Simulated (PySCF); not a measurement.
**CH6B2O: NMR shifts at several levels of theory**

How much do the NMR shifts of CH6B2O (`BOBC`) depend on the level of theory, and what does each level cost?

The runs use PySCF 2.14.0, with density-fitted response routines of our own; the level of theory stands in each step. All values are computed, except where a source is named. Atoms count from 0, in the outputs and in this text.

## (1) Starting geometry

10 atoms, charge 0, multiplicity 1; geometry from: GFN2-xTB. The atoms were then displaced at random by about 0.01 Å, so the start is not that level's minimum.

Bonds of the start (Å): B0–O1 1.33, O1–B2 1.32, B2–C3 1.55, B0–H4 1.16, B0–H5 1.16, B2–H6 1.18, C3–H7 1.10, C3–H8 1.09, C3–H9 1.12.

## (2) Relaxing the molecule at PBE0-D3(BJ)/def2-SVP

Job settings and geometry (Å):

```
{"job": {"xc": "PBE0", "basis": "def2-SVP", "d3": "d3bj", "grid": 1, "shake": 0.01, "kind": "geom"}, "charge": 0, "multiplicity": 1}
B      2.042720    -0.360650     0.215770
O      0.886740     0.190340    -0.138190
B     -0.276610     0.695940    -0.485700
C     -1.565230    -0.152540    -0.353350
H      2.398230    -0.228260     1.313700
H      2.658700    -0.914990    -0.592420
H     -0.281010     1.805070    -0.886120
H     -2.070980    -0.246820    -1.322230
H     -1.428140    -1.149080     0.060110
H     -2.313980     0.340060     0.314550
```

Launch:

```bash
OMP_NUM_THREADS=1 python probes_run.py task.json out
```

This one command runs all jobs of the session in turn.

Output:

```text
step   0  E = -166.37934373  max force = 0.023782
step   1  E = -166.38380154  max force = 0.005117
step   2  E = -166.38382081  max force = 0.002155
step   3  E = -166.38389062  max force = 0.000750
step   4  E = -166.38390333  max force = 0.000200
optimisation converged
```

Run time: 9.9 s. Hardware: 1 thread of Arm Neoverse V1, shared host; peak memory 0.33 GiB.

Step by step:

```
step  energy from step 0 (eV)  largest force component (eV/Å)
   0                   0.0000                          1.2229
   1                  -0.1213                          0.2631
   2                  -0.1218                          0.1108
   3                  -0.1237                          0.0386
   4                  -0.1241                          0.0103
```

Distances of close pairs at the start and the end, largest changes first:

```
 bond  before (Å)  after (Å)  change (Å)
B0–H5       1.158      1.211      +0.053
B0–H4       1.162      1.211      +0.049
B2–H6       1.179      1.214      +0.035
O1–B2       1.315      1.342      +0.027
B2–C3       1.549      1.565      +0.016
C3–H9       1.118      1.103      -0.014
C3–H8       1.088      1.099      +0.012
C3–H7       1.097      1.104      +0.007
```

The final coordinates are the input of the step that follows.

```
                         at the end point                 value
rotational constants (GHz, main isotopes)  29.904, 4.138, 3.846
                        dipole moment (D)                  0.83
```

## (3) Shielding tensors: HF/pcSseg-2

Job settings and geometry (Å):

```
{"job": {"kind": "nmr", "xc": "HF", "basis": "pcSseg-2", "pop": false}, "charge": 0, "multiplicity": 1}
B      2.231594    -0.387610     0.237608
O      1.056999     0.134421    -0.108633
B     -0.130028     0.651699    -0.462469
C     -1.452259    -0.174274    -0.328057
H      2.614438    -0.251345     1.378302
H      2.874815    -0.982529    -0.598334
H     -0.120371     1.787523    -0.890443
H     -1.922209    -0.280524    -1.321134
H     -1.313819    -1.173830     0.108237
H     -2.180576     0.387229     0.281577
```

With the program's defaults for keys left out, this is: GIAO HF/pcSseg-2 NMR shielding, non-relativistic, gas phase.

Output:

```text
final grid: 77064 points
cycle   1  E = -165.6615738645  dE =  4.301e-01  |g| = 5.116e-01  |ddm| = 1.985e+00
cycle   2  E = -165.7163649346  dE = -5.479e-02  |g| = 2.879e-01  |ddm| = 4.129e-01
cycle   3  E = -165.7307033956  dE = -1.434e-02  |g| = 6.379e-02  |ddm| = 1.851e-01
cycle   4  E = -165.7319487370  dE = -1.245e-03  |g| = 6.093e-03  |ddm| = 1.313e-01
cycle   5  E = -165.7319714539  dE = -2.272e-05  |g| = 1.523e-03  |ddm| = 1.601e-02
cycle   6  E = -165.7319727644  dE = -1.310e-06  |g| = 4.360e-04  |ddm| = 4.746e-03
cycle   7  E = -165.7319728524  dE = -8.805e-08  |g| = 1.249e-04  |ddm| = 8.475e-04
cycle   8  E = -165.7319728603  dE = -7.855e-09  |g| = 2.841e-05  |ddm| = 2.210e-04
cycle   9  E = -165.7319728608  dE = -5.231e-10  |g| = 7.296e-06  |ddm| = 5.162e-05
converged SCF energy = -165.7319728608

GIAO shielding tensors (ppm)
atom      isotropic    diamagn.    paramagn.     s11        s22        s33       span
  0 B       72.375     191.513    -119.138     32.053     71.462    113.612     81.559
  1 O       62.420     422.007    -359.586    -63.904     96.265    154.900    218.804
  2 B       67.945     192.464    -124.519     16.136     79.268    108.431     92.294
  3 C      181.653     241.482     -59.830    167.304    179.981    197.673     30.368
  4 H       26.678      29.414      -2.736     25.720     26.529     27.783      2.063
  5 H       26.678      28.708      -2.031     25.721     26.537     27.774      2.053
  6 H       26.630      28.288      -1.658     24.972     25.801     29.118      4.146
  7 H       31.016      28.667       2.349     27.721     28.699     36.629      8.907
  8 H       31.351      31.401      -0.050     27.821     29.444     36.788      8.967
  9 H       30.984      29.138       1.846     27.697     28.649     36.607      8.910
```

It took 9.2 s on 1 thread of Arm Neoverse V1, shared host; peak memory 0.89 GiB.

Shifts follow as δ = σ(reference) − σ, with reference shieldings (ppm) from runs at the same level and on the same kind of geometry: ¹H TMS 31.68, ¹³C TMS 191.5, ¹⁷O H2O 326.3, ¹¹B BF3·OEt2 114.5. The references are single molecules in the gas phase, so shifts against H2O, NH3, PH3, H3PO4 or CFCl3 are not on the usual liquid scales and can be off by tens of ppm. Atoms listed in one row are averaged.

```
     atoms                              environment  σ (ppm)  δ (ppm)
        C3                methyl carbon bonded to B    181.7      9.8
        H6       hydrogen on a boron bonded to C, O    26.63     5.05
    H4, H5          hydrogen on a boron bonded to O    26.68     5.00
H7, H8, H9  hydrogen on a methyl carbon bonded to B    31.12     0.56
        B2                  boron bonded to C, O, H     67.9     46.6
        B0                   boron bonded to O, 2 H     72.4     42.1
        O1                     oxygen bonded to 2 B     62.4    263.9
```

## (4) Shielding tensors: LDA/pcSseg-2

Same as in step 3 but for these lines:

```diff
@@ -1,2 +1,2 @@
-{"job": {"kind": "nmr", "xc": "HF", "basis": "pcSseg-2", "pop": false}, "charge": 0, "multiplicity": 1}
+{"job": {"kind": "nmr", "xc": "LDA", "basis": "pcSseg-2", "pop": false}, "charge": 0, "multiplicity": 1}
 B      2.231594    -0.387610     0.237608
```

With the program's defaults for keys left out, this is: GIAO LDA/pcSseg-2 NMR shielding, non-relativistic, gas phase.

Output:

```text
coarse grid: 8064 points
cycle   1  E = -165.1258508690  dE =  1.654e-01  |g| = 8.110e-01  |ddm| = 2.629e+00
cycle   2  E = -164.4761621980  dE =  6.497e-01  |g| = 1.917e+00  |ddm| = 1.230e+00
cycle   3  E = -165.2367954713  dE = -7.606e-01  |g| = 3.230e-01  |ddm| = 9.344e-01
cycle   4  E = -165.2579012149  dE = -2.111e-02  |g| = 9.207e-02  |ddm| = 2.128e-01
cycle   5  E = -165.2598364334  dE = -1.935e-03  |g| = 2.492e-02  |ddm| = 7.194e-02
cycle   6  E = -165.2600093720  dE = -1.729e-04  |g| = 9.291e-03  |ddm| = 3.352e-02
cycle   7  E = -165.2600321597  dE = -2.279e-05  |g| = 2.049e-03  |ddm| = 9.603e-03
cycle   8  E = -165.2600333136  dE = -1.154e-06  |g| = 4.283e-04  |ddm| = 2.407e-03
final grid: 77064 points
cycle   9  E = -165.2602481740  dE = -1.077e-04  |g| = 5.400e-03  |ddm| = 5.220e-02
cycle  10  E = -165.2602316570  dE =  1.652e-05  |g| = 1.063e-02  |ddm| = 7.755e-03
cycle  11  E = -165.2602535761  dE = -2.192e-05  |g| = 1.800e-03  |ddm| = 4.911e-03
cycle  12  E = -165.2602541674  dE = -5.913e-07  |g| = 3.947e-04  |ddm| = 9.816e-04
cycle  13  E = -165.2602542027  dE = -3.528e-08  |g| = 8.951e-05  |ddm| = 2.853e-04
cycle  14  E = -165.2602542051  dE = -2.342e-09  |g| = 1.911e-05  |ddm| = 1.111e-04
cycle  15  E = -165.2602542052  dE = -9.305e-11  |g| = 5.734e-06  |ddm| = 1.974e-05
converged SCF energy = -165.2602542052

GIAO shielding tensors (ppm)
atom      isotropic    diamagn.    paramagn.     s11        s22        s33       span
  0 B       44.991     195.164    -150.173     -8.048     42.980    100.042    108.090
  1 O      -51.955     405.121    -457.076   -196.444    -20.667     61.246    257.690
  2 B       42.361     195.186    -152.825    -18.914     51.509     94.489    113.403
  3 C      170.185     246.426     -76.241    149.778    170.482    190.294     40.517
  4 H       25.000      29.182      -4.182     24.399     24.905     25.695      1.295
  5 H       24.998      28.785      -3.787     24.393     24.906     25.696      1.303
  6 H       24.904      28.610      -3.706     23.104     23.952     27.655      4.550
  7 H       30.003      28.759       1.244     27.057     27.743     35.209      8.152
  8 H       30.407      30.584      -0.178     27.448     28.402     35.370      7.922
  9 H       29.969      29.073       0.896     27.033     27.720     35.156      8.123
```

Wall time 20 s (1 thread of Arm Neoverse V1, shared host); peak memory 0.7 GiB.

Key values: δ C3 10.1, B2 48.6, B0 46.0, O1 386.3, H6 5.87, H4 5.77 ppm (means over like atoms).

## (5) NMR shieldings: PBE/pcSseg-2

Same as in step 4 but for these lines:

```diff
@@ -1,2 +1,2 @@
-{"job": {"kind": "nmr", "xc": "LDA", "basis": "pcSseg-2", "pop": false}, "charge": 0, "multiplicity": 1}
+{"job": {"kind": "nmr", "xc": "PBE", "basis": "pcSseg-2", "pop": false}, "charge": 0, "multiplicity": 1}
 B      2.231594    -0.387610     0.237608
```

Level: GIAO PBE/pcSseg-2 NMR shielding, non-relativistic, gas phase.

Output:

```text
coarse grid: 8064 points
cycle   1  E = -166.4102426363  dE =  1.663e-01  |g| = 7.907e-01  |ddm| = 2.016e+00
cycle   2  E = -165.8144635248  dE =  5.958e-01  |g| = 1.842e+00  |ddm| = 1.210e+00
cycle   3  E = -166.5164680705  dE = -7.020e-01  |g| = 3.011e-01  |ddm| = 9.200e-01
cycle   4  E = -166.5348920438  dE = -1.842e-02  |g| = 8.886e-02  |ddm| = 1.950e-01
cycle   5  E = -166.5367463765  dE = -1.854e-03  |g| = 2.155e-02  |ddm| = 6.575e-02
cycle   6  E = -166.5368737329  dE = -1.274e-04  |g| = 8.436e-03  |ddm| = 2.807e-02
cycle   7  E = -166.5368926642  dE = -1.893e-05  |g| = 1.687e-03  |ddm| = 8.655e-03
cycle   8  E = -166.5368934282  dE = -7.641e-07  |g| = 3.701e-04  |ddm| = 1.873e-03
final grid: 77064 points
cycle   9  E = -166.5426196704  dE = -1.311e-04  |g| = 1.083e-02  |ddm| = 6.882e-02
cycle  10  E = -166.5425590082  dE =  6.066e-05  |g| = 2.058e-02  |ddm| = 1.749e-02
cycle  11  E = -166.5426432784  dE = -8.427e-05  |g| = 3.577e-03  |ddm| = 9.957e-03
cycle  12  E = -166.5426459616  dE = -2.683e-06  |g| = 5.044e-04  |ddm| = 2.282e-03
cycle  13  E = -166.5426460194  dE = -5.776e-08  |g| = 1.640e-04  |ddm| = 6.279e-04
cycle  14  E = -166.5426460274  dE = -8.041e-09  |g| = 3.576e-05  |ddm| = 2.076e-04
cycle  15  E = -166.5426460277  dE = -3.145e-10  |g| = 1.173e-05  |ddm| = 4.095e-05
converged SCF energy = -166.5426460277

GIAO shielding tensors (ppm)
atom      isotropic    diamagn.    paramagn.     s11        s22        s33       span
  0 B       51.100     194.886    -143.786      4.963     47.637    100.701     95.738
  1 O      -32.935     401.949    -434.884   -166.195     -4.308     71.698    237.893
  2 B       47.174     195.165    -147.991     -9.639     56.087     95.075    104.713
  3 C      169.564     245.207     -75.643    151.826    168.692    188.175     36.349
  4 H       25.589      29.420      -3.831     25.120     25.449     26.198      1.077
  5 H       25.588      28.942      -3.354     25.117     25.454     26.192      1.075
  6 H       25.469      28.854      -3.385     23.878     24.487     28.042      4.164
  7 H       30.419      28.813       1.606     27.589     28.266     35.404      7.815
  8 H       30.843      30.959      -0.116     27.953     28.939     35.636      7.683
  9 H       30.391      29.192       1.198     27.564     28.240     35.368      7.803
```

It took 24 s on 1 thread of Arm Neoverse V1, shared host; peak memory 0.79 GiB.

Key values: δ C3 9.8, B2 45.5, B0 41.6, O1 360.8, H6 5.71, H4 5.59 ppm (means over like atoms).

## (6) NMR shieldings: BLYP/pcSseg-2

Same as in step 5 but for these lines:

```diff
@@ -1,2 +1,2 @@
-{"job": {"kind": "nmr", "xc": "PBE", "basis": "pcSseg-2", "pop": false}, "charge": 0, "multiplicity": 1}
+{"job": {"kind": "nmr", "xc": "BLYP", "basis": "pcSseg-2", "pop": false}, "charge": 0, "multiplicity": 1}
 B      2.231594    -0.387610     0.237608
```

Method: GIAO BLYP/pcSseg-2 NMR shielding, non-relativistic, gas phase.

Output:

```text
coarse grid: 8064 points
cycle   1  E = -166.5572272618  dE =  1.743e-01  |g| = 8.684e-01  |ddm| = 1.969e+00
cycle   2  E = -165.7959534800  dE =  7.613e-01  |g| = 2.055e+00  |ddm| = 1.326e+00
cycle   3  E = -166.6796765469  dE = -8.837e-01  |g| = 3.334e-01  |ddm| = 1.033e+00
cycle   4  E = -166.7014312095  dE = -2.175e-02  |g| = 1.130e-01  |ddm| = 2.211e-01
cycle   5  E = -166.7044632845  dE = -3.032e-03  |g| = 2.416e-02  |ddm| = 8.103e-02
cycle   6  E = -166.7046202520  dE = -1.570e-04  |g| = 9.939e-03  |ddm| = 3.062e-02
cycle   7  E = -166.7046471582  dE = -2.691e-05  |g| = 1.740e-03  |ddm| = 1.056e-02
cycle   8  E = -166.7046479683  dE = -8.101e-07  |g| = 4.016e-04  |ddm| = 2.036e-03
final grid: 77064 points
cycle   9  E = -166.7136136238  dE = -1.227e-04  |g| = 6.618e-03  |ddm| = 5.857e-02
cycle  10  E = -166.7135981603  dE =  1.546e-05  |g| = 1.026e-02  |ddm| = 1.016e-02
cycle  11  E = -166.7136239437  dE = -2.578e-05  |g| = 1.213e-03  |ddm| = 6.216e-03
cycle  12  E = -166.7136241354  dE = -1.917e-07  |g| = 7.104e-04  |ddm| = 9.195e-04
cycle  13  E = -166.7136242226  dE = -8.723e-08  |g| = 1.684e-04  |ddm| = 3.578e-04
cycle  14  E = -166.7136242300  dE = -7.367e-09  |g| = 3.317e-05  |ddm| = 1.852e-04
cycle  15  E = -166.7136242303  dE = -2.754e-10  |g| = 1.067e-05  |ddm| = 3.637e-05
converged SCF energy = -166.7136242303

GIAO shielding tensors (ppm)
atom      isotropic    diamagn.    paramagn.     s11        s22        s33       span
  0 B       50.174     192.540    -142.366      5.233     46.693     98.595     93.362
  1 O      -31.689     399.925    -431.614   -163.710     -3.983     72.626    236.336
  2 B       45.560     192.491    -146.931    -10.921     54.909     92.692    103.613
  3 C      165.388     242.742     -77.354    148.392    163.457    184.315     35.923
  4 H       25.907      29.506      -3.599     25.421     25.733     26.568      1.148
  5 H       25.906      29.130      -3.224     25.418     25.739     26.561      1.143
  6 H       25.787      29.156      -3.369     24.304     24.788     28.268      3.964
  7 H       30.622      29.139       1.483     27.914     28.614     35.336      7.423
  8 H       31.059      30.894       0.165     28.301     29.265     35.613      7.312
  9 H       30.594      29.432       1.163     27.890     28.584     35.310      7.420
```

Wall time 24 s (1 thread of Arm Neoverse V1, shared host); peak memory 0.79 GiB.

Key values: δ C3 9.6, B2 45.6, B0 40.9, O1 356.9, H6 5.59, H4 5.47 ppm (means over like atoms).

## (7) Shielding tensors: BP86/pcSseg-2

Same as in step 6 but for these lines:

```diff
@@ -1,2 +1,2 @@
-{"job": {"kind": "nmr", "xc": "BLYP", "basis": "pcSseg-2", "pop": false}, "charge": 0, "multiplicity": 1}
+{"job": {"kind": "nmr", "xc": "BP86", "basis": "pcSseg-2", "pop": false}, "charge": 0, "multiplicity": 1}
 B      2.231594    -0.387610     0.237608
```

Method: GIAO BP86/pcSseg-2 NMR shielding, non-relativistic, gas phase.

Output:

```text
coarse grid: 8064 points
cycle   1  E = -166.6327709880  dE =  1.690e-01  |g| = 8.023e-01  |ddm| = 1.978e+00
cycle   2  E = -166.0328449872  dE =  5.999e-01  |g| = 1.856e+00  |ddm| = 1.158e+00
cycle   3  E = -166.7407537141  dE = -7.079e-01  |g| = 2.981e-01  |ddm| = 8.873e-01
cycle   4  E = -166.7587538199  dE = -1.800e-02  |g| = 9.080e-02  |ddm| = 1.923e-01
cycle   5  E = -166.7607012065  dE = -1.947e-03  |g| = 2.054e-02  |ddm| = 6.646e-02
cycle   6  E = -166.7608136372  dE = -1.124e-04  |g| = 8.456e-03  |ddm| = 2.612e-02
cycle   7  E = -166.7608325939  dE = -1.896e-05  |g| = 1.682e-03  |ddm| = 8.543e-03
cycle   8  E = -166.7608333294  dE = -7.356e-07  |g| = 3.774e-04  |ddm| = 1.820e-03
final grid: 77064 points
cycle   9  E = -166.7672651726  dE = -1.261e-04  |g| = 5.875e-03  |ddm| = 5.999e-02
cycle  10  E = -166.7672518957  dE =  1.328e-05  |g| = 9.889e-03  |ddm| = 1.059e-02
cycle  11  E = -166.7672725269  dE = -2.063e-05  |g| = 2.028e-03  |ddm| = 5.405e-03
cycle  12  E = -166.7672733451  dE = -8.183e-07  |g| = 5.130e-04  |ddm| = 1.385e-03
cycle  13  E = -166.7672733944  dE = -4.928e-08  |g| = 1.463e-04  |ddm| = 3.939e-04
cycle  14  E = -166.7672734008  dE = -6.425e-09  |g| = 2.313e-05  |ddm| = 1.810e-04
cycle  15  E = -166.7672734010  dE = -1.230e-10  |g| = 9.521e-06  |ddm| = 2.622e-05
converged SCF energy = -166.7672734010

GIAO shielding tensors (ppm)
atom      isotropic    diamagn.    paramagn.     s11        s22        s33       span
  0 B       52.326     194.653    -142.327      7.157     48.904    100.916     93.759
  1 O      -28.392     401.833    -430.225   -159.578     -0.134     74.536    234.114
  2 B       48.213     194.806    -146.593     -8.014     57.374     95.280    103.294
  3 C      169.496     245.285     -75.788    151.926    169.013    187.550     35.624
  4 H       25.682      29.467      -3.785     25.219     25.543     26.283      1.064
  5 H       25.680      28.974      -3.293     25.216     25.549     26.277      1.061
  6 H       25.559      28.823      -3.264     24.010     24.560     28.108      4.098
  7 H       30.488      28.930       1.558     27.672     28.346     35.447      7.775
  8 H       30.896      31.110      -0.214     27.999     29.034     35.656      7.657
  9 H       30.459      29.305       1.154     27.647     28.322     35.410      7.763
```

It took 24 s on 1 thread of Arm Neoverse V1, shared host; peak memory 0.79 GiB.

Key values: δ C3 9.7, B2 45.1, B0 41.0, O1 354.5, H6 5.67, H4 5.55 ppm (means over like atoms).

## (8) NMR shieldings: OPBE/pcSseg-2

Same as in step 7 but for these lines:

```diff
@@ -1,2 +1,2 @@
-{"job": {"kind": "nmr", "xc": "BP86", "basis": "pcSseg-2", "pop": false}, "charge": 0, "multiplicity": 1}
+{"job": {"kind": "nmr", "xc": "OPBE", "basis": "pcSseg-2", "pop": false}, "charge": 0, "multiplicity": 1}
 B      2.231594    -0.387610     0.237608
```

With the program's defaults for keys left out, this is: GIAO OPBE/pcSseg-2 NMR shielding, non-relativistic, gas phase.

Output:

```text
coarse grid: 8064 points
cycle   1  E = -166.5636856293  dE =  1.480e-01  |g| = 7.155e-01  |ddm| = 2.000e+00
cycle   2  E = -166.1271696675  dE =  4.365e-01  |g| = 1.591e+00  |ddm| = 1.148e+00
cycle   3  E = -166.6575582129  dE = -5.304e-01  |g| = 2.423e-01  |ddm| = 8.364e-01
cycle   4  E = -166.6699344796  dE = -1.238e-02  |g| = 7.252e-02  |ddm| = 1.690e-01
cycle   5  E = -166.6711665960  dE = -1.232e-03  |g| = 1.685e-02  |ddm| = 5.228e-02
cycle   6  E = -166.6712431013  dE = -7.651e-05  |g| = 6.716e-03  |ddm| = 2.324e-02
cycle   7  E = -166.6712548330  dE = -1.173e-05  |g| = 1.462e-03  |ddm| = 6.800e-03
cycle   8  E = -166.6712553888  dE = -5.558e-07  |g| = 3.811e-04  |ddm| = 1.741e-03
final grid: 77064 points
cycle   9  E = -166.6736990600  dE = -2.280e-04  |g| = 2.156e-02  |ddm| = 9.507e-02
cycle  10  E = -166.6734103795  dE =  2.887e-04  |g| = 4.536e-02  |ddm| = 3.549e-02
cycle  11  E = -166.6737868988  dE = -3.765e-04  |g| = 4.187e-03  |ddm| = 1.976e-02
cycle  12  E = -166.6737918577  dE = -4.959e-06  |g| = 5.872e-04  |ddm| = 5.102e-03
cycle  13  E = -166.6737919286  dE = -7.092e-08  |g| = 2.554e-04  |ddm| = 6.269e-04
cycle  14  E = -166.6737919464  dE = -1.787e-08  |g| = 4.714e-05  |ddm| = 2.248e-04
cycle  15  E = -166.6737919470  dE = -5.805e-10  |g| = 8.556e-06  |ddm| = 4.258e-05
converged SCF energy = -166.6737919470

GIAO shielding tensors (ppm)
atom      isotropic    diamagn.    paramagn.     s11        s22        s33       span
  0 B       58.184     197.258    -139.074     15.722     54.370    104.459     88.737
  1 O       -7.402     407.613    -415.015   -130.661     19.804     88.651    219.312
  2 B       54.458     198.336    -143.878      1.444     62.938     98.991     97.546
  3 C      174.839     247.730     -72.891    158.274    174.624    191.619     33.345
  4 H       25.644      29.564      -3.919     25.233     25.551     26.149      0.916
  5 H       25.643      28.884      -3.240     25.230     25.560     26.140      0.910
  6 H       25.524      28.719      -3.195     23.991     24.516     28.065      4.074
  7 H       30.448      28.280       2.167     27.526     28.175     35.642      8.115
  8 H       30.845      31.237      -0.392     27.805     28.891     35.838      8.033
  9 H       30.420      28.840       1.580     27.501     28.152     35.605      8.104
```

It took 23 s on 1 thread of Arm Neoverse V1, shared host; peak memory 0.79 GiB.

Key values: δ C3 9.6, B2 43.3, B0 39.5, O1 336.6, H6 5.67, H4 5.56 ppm (means over like atoms).

(Part 1 of 2 ends here.)
